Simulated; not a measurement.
# Sn3W: one candidate structure

Aim: relax Sn3W from this start, TiAl3 (D0_22) type (I4/mmm, No. 139), and see where it ends.

Program: an electronic-structure code. Level of theory: DFT PBE, scalar-relativistic, plane waves, PAW. These are calculated values, not measurements.

**1. The system as given**

It takes space group I4/mmm (No. 139, tetragonal). Conventional cell: a = 4.376 Å, b = 4.376 Å, c = 9.774 Å, α = 90.00°, β = 90.00°, γ = 90.00°. Sn (site symmetry 4/mmm) is surrounded by 4 W at 3.09 Å and 8 Sn at 3.28 Å. Sn (site symmetry -4m2) has 8 Sn at 3.09 to 3.28 Å and 4 W at 3.28 Å as nearest neighbours. Around W (site symmetry 4/mmm) lie 12 Sn at 3.09 to 3.28 Å.

Structure file:

```cif
data_structure
_symmetry_space_group_name_H-M 'P 1'
_symmetry_Int_Tables_number 1
_cell_length_a 5.7842
_cell_length_b 5.7842
_cell_length_c 5.7842
_cell_angle_alpha 135.550
_cell_angle_beta 135.550
_cell_angle_gamma 64.676
_cell_volume 93.57
loop_
_atom_site_label
_atom_site_type_symbol
_atom_site_fract_x
_atom_site_fract_y
_atom_site_fract_z
_atom_site_occupancy
Sn1 Sn 0.50000 0.50000 0.00000 1
Sn2 Sn 0.25000 0.75000 0.50000 1
Sn3 Sn 0.75000 0.25000 0.50000 1
W1 W 0.00000 0.00000 0.00000 1
```

**2. Probe: one point at the start**

input.yaml

```yaml
crystal:
  lattice:
    - [-2.1878148897, 2.1878148897, 4.8870670264]
    - [2.1878148897, -2.1878148897, 4.8870670264]
    - [2.1878148897, 2.1878148897, -4.8870670264]
  atoms:
    - { symbol: Sn, position: [0.5, 0.5, 0.0] }
    - { symbol: Sn, position: [0.25, 0.75, 0.5] }
    - { symbol: Sn, position: [0.75, 0.25, 0.5] }
    - { symbol: W, position: [0.0, 0.0, 0.0] }
basis:
  ecutwfc: 420
kpoints:
  mp_grid: { grid: [6, 6, 6] }
hamiltonian:
  xc: pbe
scf:
  occupations: { method: gaussian, width: 0.1 }
  lower_state_search: "off"
output:
  forces: true
  stress: true
  eigenvalues: true
```

Launch:

```sh
> dft run input.yaml --threads 1 --pin off --max-ram 2560MiB --backend cpu --events-out ev --progress --plain --runs-dir out
```

Output, shortened:

```text
Warning: RAYON_NUM_THREADS=1 ignored (pool sized by the plan → 1); use --threads N
[...]
Pseudopotentials: kind: paw
Pseudopotential: Sn, paw, valence charge 14, recommended cutoff 420 eV (normal), Sn.paw
Pseudopotential: W, paw, valence charge 14, recommended cutoff 420 eV (normal), W.paw
Functional definition: PBE
[...]
Crystal: 4 atoms, lattice volume = 93.568 Å³
Basis set: ecut = 420 eV, 1865 PW (Γ), exchange–correlation on 80×80×80 points (8 copies of the dense FFT grid, shifted against one another)
Bands: 34, of which v1, the nominal top of the filled ones, is band 28 counted from 1 (27 counted from 0)
Symmetry: 16 space group operations
Space group: I4/mmm (ITA 139), of the structure as read, at distance tolerance 4.5e-5 Å
k-points: 30 of 216
[...]
SCF iter   1: F=—  HF=-28454.103672 eV  |F-HF|=—  |Δ(HF+E_count)|=         —  Δρ=5.02e-3  dr2=2.40e-2  ethr=1.77e-3  ⟨swp⟩=6.3  Hψ=4218  notcnv=0
[...]
SCF iter   7: F=-28454.100837 eV  HF=-28454.100837 eV  |F-HF|=2.04e-9  |Δ(HF+E_count)|=   1.00e-8  Δρ=2.88e-6  dr2=8.38e-9  ethr=1.79e-10  ⟨swp⟩=8.4  Hψ=4001  notcnv=0
[...]
SCF converged after 7 iterations
Free energy (F): -28454.100837 eV
[...]
E sigma→0 (E₀):  -28454.085666 eV
Entropy (-TS):   -0.030341 eV (-7.585 meV/atom)
Fermi energy:    13.531918 eV
[...]
--- Forces (eV/Å), atoms counted from 1 ---
  atom   1  Sn     0.00000000     0.00000000     0.00000000
  atom   2  Sn    -0.00000000     0.00000000     0.00000000
  atom   3  Sn     0.00000000     0.00000000    -0.00000000
  atom   4  W      0.00000000     0.00000000     0.00000000
[...]
--- Stress (GPa, compression-positive) ---
       -2.183291      -0.000000      -0.000000
       -0.000000      -2.183291       0.000000
       -0.000000       0.000000      -5.613024
  P = ⅓ Tr σ = -3.3265 GPa (-33.265 kbar)
--- Band table (eV; the first three rows and the last of 30) ---
[...]
```

It took 3.5 s on 1 thread of INTEL XEON PLATINUM 8581C at 2.10GHz (Emerald Rapids), shared host; peak memory 0.47 GiB.

Read-out: pressure -3.3 GPa, largest force 0.00 eV/Å, gap on this mesh none (metal). The gap decides the next run's mesh: 16×16×16 points.

**3. The relaxation**

input.yaml, as its differences from that of step 2:

```diff
@@ -13,3 +13,3 @@
 kpoints:
-  mp_grid: { grid: [6, 6, 6] }
+  mp_grid: { grid: [16, 16, 16] }
 hamiltonian:
@@ -18,3 +18,2 @@
   occupations: { method: gaussian, width: 0.1 }
-  lower_state_search: "off"
 output:
@@ -23 +22,6 @@
   eigenvalues: true
+relax:
+  adjacent_minimum: "off"
+  f_tol: 0.01
+  max_steps: 80
+  cell: { stress_tol: 0.05 }
```

Launch:

```sh
> dft run input.yaml --threads 1 --pin off --max-ram 2560MiB --backend cpu --events-out ev --progress --plain --runs-dir out
```

Output:

```text
Warning: RAYON_NUM_THREADS=1 ignored (pool sized by the plan → 1); use --threads N
Engine: dft, x86_64-unknown-linux-gnu
[... 4 set-up lines as earlier in the session ...]
  parameter kappa = 0.804
  parameter beta = 0.06672455060314922
  exchange = pbe_x(kappa = kappa, mu = beta*pi^2/3)
  correlation = pbe_c(beta = beta)
Crystal: 4 atoms, lattice volume = 93.568 Å³
Basis set: ecut = 420 eV, 1865 PW (Γ), exchange–correlation on 80×80×80 points (8 copies of the dense FFT grid, shifted against one another)
Bands: 34, of which v1, the nominal top of the filled ones, is band 28 counted from 1 (27 counted from 0)
[... 2 set-up lines as earlier in the session ...]
k-points: 349 of 4096
Non-local potential: Sn, projectors of the file, l = 0: 2, l = 1: 2, l = 2: 2, l = 3: 2
Non-local potential: W, projectors of the file, l = 0: 3, l = 1: 2, l = 2: 2, l = 3: 1
PAW form: soft (Blöchl's): semilocal exchange-correlation on the pseudo side does not see the compensation charge
PAW one-centre angular grid: Sn, 590 points (default); XC on 64 Gauss nodes
PAW one-centre angular grid: W, 590 points (default); XC on 64 Gauss nodes
Initial density: superposition of atomic densities (neutral atoms: chi_scale 0, normalization atom), corrected by the library's trained network
Initial wavefunctions: pseudopotential atomic-orbital guess
Functional: x = pbe(κ = 0.804, μ = 0.2195149727645171), c = pbe(β = 0.06672455060314922)
SCF iter   1: F=—  HF=-28454.106183 eV  |F-HF|=—  |Δ(HF+E_count)|=         —  Δρ=4.60e-3  dr2=2.26e-2  ethr=1.77e-3  ⟨swp⟩=6.3  Hψ=49357  notcnv=0
preconditioner: auto → Kerker (q_TF=auto, 2.505 Å⁻¹)  [metal: Δε(μ)=0.003 eV  Ē_g=16.874 eV  σ=0.100 eV  W_gap=0.02  n_scr=30 (ndim 8)  ℏωp=26.6 eV  f_vac=0.000  D(μ)=6.46/eV (n_scr^D=76)]
SCF iter   2: F=—  HF=-28454.104729 eV  |F-HF|=—  |Δ(HF+E_count)|=   1.45e-3  Δρ=2.75e-3  dr2=8.64e-3  ethr=4.04e-5  ⟨swp⟩=1.3  Hψ=14849  notcnv=0
SCF iter   3: F=—  HF=-28454.103750 eV  |F-HF|=—  |Δ(HF+E_count)|=   9.79e-4  Δρ=3.76e-4  dr2=1.88e-4  ethr=1.54e-5  ⟨swp⟩=2.0  Hψ=13111  notcnv=0
SCF iter   4: F=—  HF=-28454.103731 eV  |F-HF|=—  |Δ(HF+E_count)|=   1.92e-5  Δρ=1.55e-4  dr2=4.01e-5  ethr=3.35e-7  ⟨swp⟩=2.9  Hψ=21859  notcnv=0
SCF iter   5: F=—  HF=-28454.103725 eV  |F-HF|=—  |Δ(HF+E_count)|=   6.07e-6  Δρ=3.96e-5  dr2=2.54e-6  ethr=7.17e-8  ⟨swp⟩=2.0  Hψ=13907  notcnv=0
SCF iter   6: F=—  HF=-28454.103725 eV  |F-HF|=—  |Δ(HF+E_count)|=   2.04e-7  Δρ=1.01e-5  dr2=1.24e-7  ethr=4.53e-9  ⟨swp⟩=2.0  Hψ=13640  notcnv=0
SCF iter   7: F=-28454.103725 eV  HF=-28454.103725 eV  |F-HF|=3.72e-9  |Δ(HF+E_count)|=   3.66e-9  Δρ=2.93e-6  dr2=8.78e-9  ethr=1.79e-10  ⟨swp⟩=8.4  Hψ=46124  notcnv=0
SCF 1 converged in 7 iterations: F = -28454.103725 eV  dr2 = 8.78e-9
relax step   1: F+E_penalty+E_count = -28454.10372451 eV  Δ(F+E_penalty+E_count) = +0.000e0 eV  max|allowed force component| = 2.776e-17 eV/Å  Δτ_max = 0.0000 Å  P = -3.479 GPa  Ω = 93.568 Å³  (7 SCF iters, dr2 threshold 1.00e-7 eV, accepted)
Crystal: 4 atoms, lattice volume = 85.928 Å³
Basis set: ecut = 420 eV, 1687 PW (Γ), exchange–correlation on 80×80×80 points (8 copies of the dense FFT grid, shifted against one another)
Initial density: handed on by an earlier stage of this run
Initial wavefunctions: those handed on with the density
iter 1 solved again at ethr=1.07e-4 eV; its pass at ethr=3.10e-3 eV (dr2=6.00e-2 eV) is discarded
SCF iter   1: F=—  HF=-28454.165992 eV  |F-HF|=—  |Δ(HF+E_count)|=         —  Δρ=5.87e-3  dr2=5.97e-2  ethr=1.07e-4  ⟨swp⟩=1.1  Hψ=64473  notcnv=0
preconditioner: auto → Kerker (q_TF=auto, 2.540 Å⁻¹)  [metal: Δε(μ)=0.003 eV  Ē_g=17.148 eV  σ=0.100 eV  W_gap=0.02  n_scr=30 (ndim 8)  ℏωp=27.8 eV  f_vac=0.000  D(μ)=5.55/eV (n_scr^D=68)]
SCF iter   2: F=—  HF=-28454.161277 eV  |F-HF|=—  |Δ(HF+E_count)|=   4.72e-3  Δρ=3.03e-3  dr2=1.65e-2  ethr=1.07e-4  ⟨swp⟩=1.0  Hψ=11866  notcnv=0
SCF iter   3: F=—  HF=-28454.159373 eV  |F-HF|=—  |Δ(HF+E_count)|=   1.90e-3  Δρ=4.73e-4  dr2=3.81e-4  ethr=2.94e-5  ⟨swp⟩=1.4  Hψ=12068  notcnv=0
SCF iter   4: F=—  HF=-28454.159324 eV  |F-HF|=—  |Δ(HF+E_count)|=   4.91e-5  Δρ=1.18e-4  dr2=1.28e-5  ethr=6.80e-7  ⟨swp⟩=2.0  Hψ=14956  notcnv=0
SCF iter   5: F=—  HF=-28454.159321 eV  |F-HF|=—  |Δ(HF+E_count)|=   3.38e-6  Δρ=2.31e-5  dr2=4.80e-7  ethr=2.29e-8  ⟨swp⟩=2.7  Hψ=20226  notcnv=0
SCF iter   6: F=-28454.159321 eV  HF=-28454.159321 eV  |F-HF|=1.46e-8  |Δ(HF+E_count)|=   4.18e-9  Δρ=6.18e-6  dr2=2.79e-8  ethr=7.14e-10  ⟨swp⟩=6.9  Hψ=48811  notcnv=0
SCF 2 converged in 6 iterations: F = -28454.159321 eV  dr2 = 2.79e-8
relax step   2: F+E_penalty+E_count = -28454.15932078 eV  Δ(F+E_penalty+E_count) = -5.560e-2 eV  max|allowed force component| = 1.735e-17 eV/Å  Δτ_max = 0.0000 Å  P = +3.323 GPa  Ω = 85.928 Å³  energy of the carried Pulay correction = +2.336e-3 eV  (6 SCF iters, dr2 threshold 4.00e-7 eV, accepted)
Crystal: 4 atoms, lattice volume = 88.361 Å³
Basis set: ecut = 420 eV, 1711 PW (Γ), exchange–correlation on 80×80×80 points (8 copies of the dense FFT grid, shifted against one another)
iter 1 solved again at ethr=4.88e-6 eV; its pass at ethr=3.10e-3 eV (dr2=2.73e-3 eV) is discarded
SCF iter   1: F=—  HF=-28454.204864 eV  |F-HF|=—  |Δ(HF+E_count)|=         —  Δρ=1.31e-3  dr2=2.80e-3  ethr=4.88e-6  ⟨swp⟩=2.0  Hψ=67175  notcnv=0
preconditioner: auto → Kerker (q_TF=auto, 2.529 Å⁻¹)  [metal: Δε(μ)=0.002 eV  Ē_g=17.114 eV  σ=0.100 eV  W_gap=0.01  n_scr=30 (ndim 8)  ℏωp=27.4 eV  f_vac=0.000  D(μ)=5.71/eV (n_scr^D=68)]
SCF iter   2: F=—  HF=-28454.204611 eV  |F-HF|=—  |Δ(HF+E_count)|=   2.53e-4  Δρ=6.94e-4  dr2=7.59e-4  ethr=4.88e-6  ⟨swp⟩=1.0  Hψ=11867  notcnv=0
SCF iter   3: F=—  HF=-28454.204520 eV  |F-HF|=—  |Δ(HF+E_count)|=   9.05e-5  Δρ=1.65e-4  dr2=3.57e-5  ethr=1.36e-6  ⟨swp⟩=1.2  Hψ=11977  notcnv=0
SCF iter   4: F=—  HF=-28454.204515 eV  |F-HF|=—  |Δ(HF+E_count)|=   4.98e-6  Δρ=3.50e-5  dr2=1.81e-6  ethr=6.38e-8  ⟨swp⟩=2.2  Hψ=15983  notcnv=0
iter 5 did not close the SCF: its close was put off for the readings that it lacked (scf_convergence_deferred on its scf_iter line)
SCF iter   5: F=-28454.204515 eV  HF=-28454.204515 eV  |F-HF|=7.62e-8  |Δ(HF+E_count)|=   3.06e-7  Δρ=1.09e-5  dr2=1.63e-7  ethr=3.24e-9  ⟨swp⟩=2.6  Hψ=20504  notcnv=0
SCF iter   6: F=-28454.204515 eV  HF=-28454.204515 eV  |F-HF|=6.60e-9  |Δ(HF+E_count)|=   1.99e-8  Δρ=3.02e-6  dr2=1.32e-8  ethr=2.91e-10  ⟨swp⟩=2.9  Hψ=40401  notcnv=0
SCF 3 converged in 6 iterations: F = -28454.204515 eV  dr2 = 1.32e-8
relax step   3: F+E_penalty+E_count = -28454.20451488 eV  Δ(F+E_penalty+E_count) = -4.519e-2 eV  max|allowed force component| = 2.776e-17 eV/Å  Δτ_max = 0.0000 Å  P = +0.409 GPa  Ω = 88.361 Å³  energy of the carried Pulay correction = +1.598e-3 eV  (6 SCF iters, dr2 threshold 4.00e-7 eV, accepted)
[... 12 lines left out ...]
relax step   4: F+E_penalty+E_count = -28454.22688868 eV  Δ(F+E_penalty+E_count) = -2.237e-2 eV  max|allowed force component| = 2.602e-17 eV/Å  Δτ_max = 0.0000 Å  P = -0.034 GPa  Ω = 88.485 Å³  energy of the carried Pulay correction = +1.597e-3 eV  (6 SCF iters, dr2 threshold 4.00e-7 eV, accepted)
[... 13 lines left out ...]
relax step   5: F+E_penalty+E_count = -28454.23022558 eV  Δ(F+E_penalty+E_count) = -3.337e-3 eV  max|allowed force component| = 4.163e-17 eV/Å  Δτ_max = 0.0000 Å  P = +0.018 GPa  Ω = 88.345 Å³  energy of the carried Pulay correction = +1.659e-3 eV  (6 SCF iters, dr2 threshold 4.00e-7 eV, accepted)
[... 10 lines left out ...]
relax step   6: F+E_penalty+E_count = -28454.22925947 eV  Δ(F+E_penalty+E_count) = +9.661e-4 eV  max|allowed force component| = 2.602e-17 eV/Å  Δτ_max = 0.0000 Å  P = +0.013 GPa  Ω = 88.345 Å³  stress off target by 6.58e-2 GPa  SCF on the basis re-selected at this cell (its energy is not comparable with the rows above)  (6 SCF iters)
[... 13 lines left out ...]
relax step   7: F+E_penalty+E_count = -28454.22934228 eV  Δ(F+E_penalty+E_count) = -8.281e-5 eV  max|allowed force component| = 6.939e-18 eV/Å  Δτ_max = 0.0000 Å  P = +0.009 GPa  Ω = 88.339 Å³  energy of the carried Pulay correction = +7.303e-7 eV  (6 SCF iters, dr2 threshold 1.08e-8 eV, accepted)
iter 1 solved again at ethr=3.35e-8 eV; its pass at ethr=3.10e-3 eV (dr2=1.88e-5 eV) is discarded
SCF iter   1: F=—  HF=-28454.229341 eV  |F-HF|=—  |Δ(HF+E_count)|=         —  Δρ=1.44e-5  dr2=5.26e-9  ethr=3.35e-8  ⟨swp⟩=4.0  Hψ=84672  notcnv=0
preconditioner: auto → Kerker (q_TF=auto, 2.529 Å⁻¹)  [metal: Δε(μ)=0.000 eV  Ē_g=17.139 eV  σ=0.100 eV  W_gap=0.00  n_scr=22 (ndim 8)  ℏωp=27.4 eV  f_vac=0.000  D(μ)=5.68/eV (n_scr^D=60)]
SCF iter   2: F=—  HF=-28454.229343 eV  |F-HF|=—  |Δ(HF+E_count)|=   2.07e-6  Δρ=7.30e-6  dr2=1.42e-9  ethr=9.39e-12  ⟨swp⟩=2.9  Hψ=24951  notcnv=0
iter 3 did not close the SCF: its close was put off for the readings that it lacked (scf_convergence_deferred on its scf_iter line)
SCF iter   3: F=-28454.229343 eV  HF=-28454.229343 eV  |F-HF|=4.73e-11  |Δ(HF+E_count)|=   1.67e-7  Δρ=2.10e-7  dr2=2.20e-11  ethr=2.54e-12  ⟨swp⟩=2.3  Hψ=16607  notcnv=0
iter 4 did not close the SCF: its close was put off for the readings that it lacked (scf_convergence_deferred on its scf_iter line)
SCF iter   4: F=-28454.229343 eV  HF=-28454.229343 eV  |F-HF|=1.09e-11  |Δ(HF+E_count)|=  5.09e-11  Δρ=7.74e-8  dr2=6.13e-12  ethr=1.00e-12  ⟨swp⟩=1.0  Hψ=11866  notcnv=0
iter 5 did not close the SCF: its close was put off for the readings that it lacked (scf_convergence_deferred on its scf_iter line)
SCF iter   5: F=-28454.229343 eV  HF=-28454.229343 eV  |F-HF|=0.00e0  |Δ(HF+E_count)|=  3.64e-12  Δρ=1.99e-8  dr2=5.46e-13  ethr=1.00e-12  ⟨swp⟩=1.0  Hψ=11866  notcnv=0
iter 6 did not close the SCF: its close was put off for the readings that it lacked (scf_convergence_deferred on its scf_iter line)
SCF iter   6: F=-28454.229343 eV  HF=-28454.229343 eV  |F-HF|=0.00e0  |Δ(HF+E_count)|=    0.00e0  Δρ=7.52e-9  dr2=2.58e-14  ethr=1.00e-12  ⟨swp⟩=1.0  Hψ=11866  notcnv=0
SCF iter   7: F=-28454.229343 eV  HF=-28454.229343 eV  |F-HF|=1.46e-11  |Δ(HF+E_count)|=  1.46e-11  Δρ=1.17e-9  dr2=7.95e-16  ethr=1.00e-12  ⟨swp⟩=2.6  Hψ=30521  notcnv=0
SCF 8 converged in 7 iterations: F = -28454.229343 eV  dr2 = 7.95e-16
relax step   8: F+E_penalty+E_count = -28454.22934285 eV  Δ(F+E_penalty+E_count) = -5.716e-7 eV  max|allowed force component| = 1.041e-17 eV/Å  Δτ_max = 0.0000 Å  P = +0.009 GPa  Ω = 88.339 Å³  stress off target by 1.19e-2 GPa  SCF on the basis re-selected at this cell (its energy is not comparable with the rows above)  (7 SCF iters)
basis re-selected at this cell: Δ(F+E_penalty+E_count) = -5.716e-7 eV, ΔP = +0.000 GPa vs the last step (what re-selecting the basis moved, of the pressure what is left beyond the Pulay correction that the steps carried, after the strain that the cell walked since its last selection, with what the two solves' SCF thresholds leave and, on support functions, any second-order correction that the steps lacked; it is no measure of the basis error at this ecutwfc). This SCF's stress stands 1.19e-2 GPa from its target on what of the cell is left free (relax.cell.stress_tol is 5.00e-2 GPa) and its largest allowed force component is 1.04e-17 eV/Å (relax.f_tol is 1.00e-2 eV/Å): within both
SCF converged after 7 iterations
Free energy (F): -28454.229343 eV
Harris-Foulkes:  -28454.229343 eV  (|F-HF|=1.46e-11)
Internal energy: -28454.200941 eV  (E = F + TS)
E sigma→0 (E₀):  -28454.215142 eV
Entropy (-TS):   -0.028402 eV (-7.100 meV/atom)
Fermi energy:    14.503567 eV
--- Per-component energies (eV) ---
  E_band       = -286.745150
  E_kinetic    = 1009.056165
  E_local      = -2861.685296  (includes V_loc(G=0)·N_el)
  E_nonlocal   = -92.727385
  E_hartree    = 1689.492804
  E_xc         = -1412.813030
  E_vxc        = -524.989819  (∫ρ·V_xc dr)
  E_paw        = -20974.585579  (= ΣΔE_a)
  E_vpaw       = -1195.384355  (= ΣTr[D̂ρ^β])
  E_aug_tail   = -0.000070  (compensation charges beyond the density's cutoff)
  E_ewald      = -5810.938551
  E_smearing   = -0.028402  (= −TS)
  E_closure    = 0.000000  (closes the sum)
  Σ components = -28454.229343   (vs F -28454.229343, Δ=0.00e0)
--- Forces (eV/Å), atoms counted from 1 ---
  atom   1  Sn    -0.00000000     0.00000000     0.00000000
  atom   2  Sn     0.00000000     0.00000000     0.00000000
  atom   3  Sn     0.00000000     0.00000000     0.00000000
  atom   4  W     -0.00000000     0.00000000     0.00000000
  max |Σ_I F_I| component: 1.39e-17 eV/Å
--- Stress (GPa, compression-positive) ---
        0.011888       0.000000       0.000000
        0.000000       0.011888      -0.000000
       -0.000000      -0.000000       0.003145
  P = ⅓ Tr σ = 0.0090 GPa (0.090 kbar)
--- Band table (eV; the first three rows and the last of 349) ---
  k-point 0: bands = ["-59.5993", "-23.8151", "-23.8151", "-23.8142", "-7.2484", "-7.2382", "-7.2215", "-7.2215", "-7.1227", "-7.0801", "-7.0379", "-7.0363", "-7.0363", "-7.0210", "-6.9135", "-6.8968", "-6.8968", "-6.8931", "-6.8178", "2.5860", "9.6371", "10.6852", "10.9034", "11.1858", "11.1858", "11.7429", "13.9593", "13.9593", "14.0479", "15.1912", "15.7162", "16.3540", "16.7852", "16.7852"]
  k-point 1: bands = ["-59.5993", "-23.8152", "-23.8152", "-23.8142", "-7.2419", "-7.2361", "-7.2232", "-7.2207", "-7.1160", "-7.0853", "-7.0474", "-7.0281", "-7.0268", "-7.0181", "-6.9165", "-6.9014", "-6.9013", "-6.8928", "-6.8252", "2.6505", "9.6455", "10.0056", "10.6502", "11.4580", "11.6193", "11.9665", "13.1210", "14.1046", "14.3668", "15.4062", "15.7184", "16.3965", "16.8205", "17.2351"]
  k-point 2: bands = ["-59.5993", "-23.8157", "-23.8155", "-23.8142", "-7.2360", "-7.2268", "-7.2187", "-7.2186", "-7.0986", "-7.0939", "-7.0584", "-7.0187", "-7.0110", "-7.0063", "-6.9247", "-6.9144", "-6.9109", "-6.9001", "-6.8414", "2.8436", "9.2411", "9.6276", "10.3286", "11.3364", "11.8188", "12.3000", "13.0132", "14.4216", "14.4480", "14.9898", "15.5155", "16.9431", "17.3883", "17.6382"]
  k-point 348: bands = ["-59.5993", "-23.8150", "-23.8150", "-23.8149", "-7.2934", "-7.2934", "-7.2787", "-7.2257", "-7.1216", "-7.0604", "-7.0500", "-7.0451", "-6.9456", "-6.9456", "-6.9273", "-6.9109", "-6.9109", "-6.8494", "-6.8178", "4.2817", "5.0862", "9.4074", "10.9680", "10.9680", "12.3969", "13.7813", "13.7813", "14.0978", "15.3368", "15.4425", "17.1445", "17.7065", "17.7065", "17.9279"]
--- Relaxed structure (6 steps of the walk, 6 accepted, 2 SCFs on fresh bases) ---
  F+E_penalty+E_count = -28454.22934285 eV   max|allowed force component| = 1.041e-17 eV/Å   (the final SCF, on the basis selected at the relaxed cell)
  cell:  # Å, volume = 88.3391 Å³
    - [-2.2300930118072215, 2.2300930118072215, 4.440657286645982]
    - [2.2300930118072215, -2.2300930118072215, 4.440657286645982]
    - [2.2300930118072215, 2.2300930118072215, -4.440657286645982]
  atoms:
    - { symbol: Sn, position: [0.4999999999999999, 0.4999999999999999, 8.196632298631861e-34] }
    - { symbol: Sn, position: [0.25, 0.7499999999999998, 0.49999999999999994] }
    - { symbol: Sn, position: [0.7499999999999998, 0.25, 0.49999999999999994] }
    - { symbol: W, position: [2.9234443810381924e-34, -4.9304678962185205e-34, -1.4442395606163838e-34] }
```

Run time: 4.7 min. Hardware: 1 thread of INTEL XEON PLATINUM 8581C at 2.10GHz (Emerald Rapids), shared host; peak memory 1.1 GiB.

The steps of the relaxation:

```csv
step,energy from step 1 (eV/cell),largest force component (eV/Å),pressure (GPa),volume (Å³)
1,0.0000,0.0000,-3.48,93.57
2,-0.0556,0.0000,3.32,85.93
3,-0.1008,0.0000,0.41,88.36
4,-0.1232,0.0000,-0.03,88.49
5,-0.1265,0.0000,0.02,88.34
6,-0.1255,0.0000,0.01,88.34
7,-0.1256,0.0000,0.01,88.34
8,-0.1256,0.0000,0.01,88.34
```

Step 1 is the start. Steps 6, 8 each repeat the geometry before them on a plane-wave basis chosen anew, so the energy can jump there without any move.

Lengths and angles in the start's conventional setting:

|  | before | after | change |
| --- | --- | --- | --- |
| a (Å) | 4.376 | 4.460 | +1.9 % |
| b (Å) | 4.376 | 4.460 | +1.9 % |
| c (Å) | 9.774 | 8.881 | -9.1 % |
| volume (Å³/atom) | 23.39 | 22.08 | -5.6 % |
| shortest distance (Å) | 3.094 | 3.147 | +1.7 % |
| space group (0.01 Å) | I4/mmm | I4/mmm | same |

The run keeps the 16 symmetry operations of the start, so it could not have lowered the symmetry.

[end of part 1 of 2]
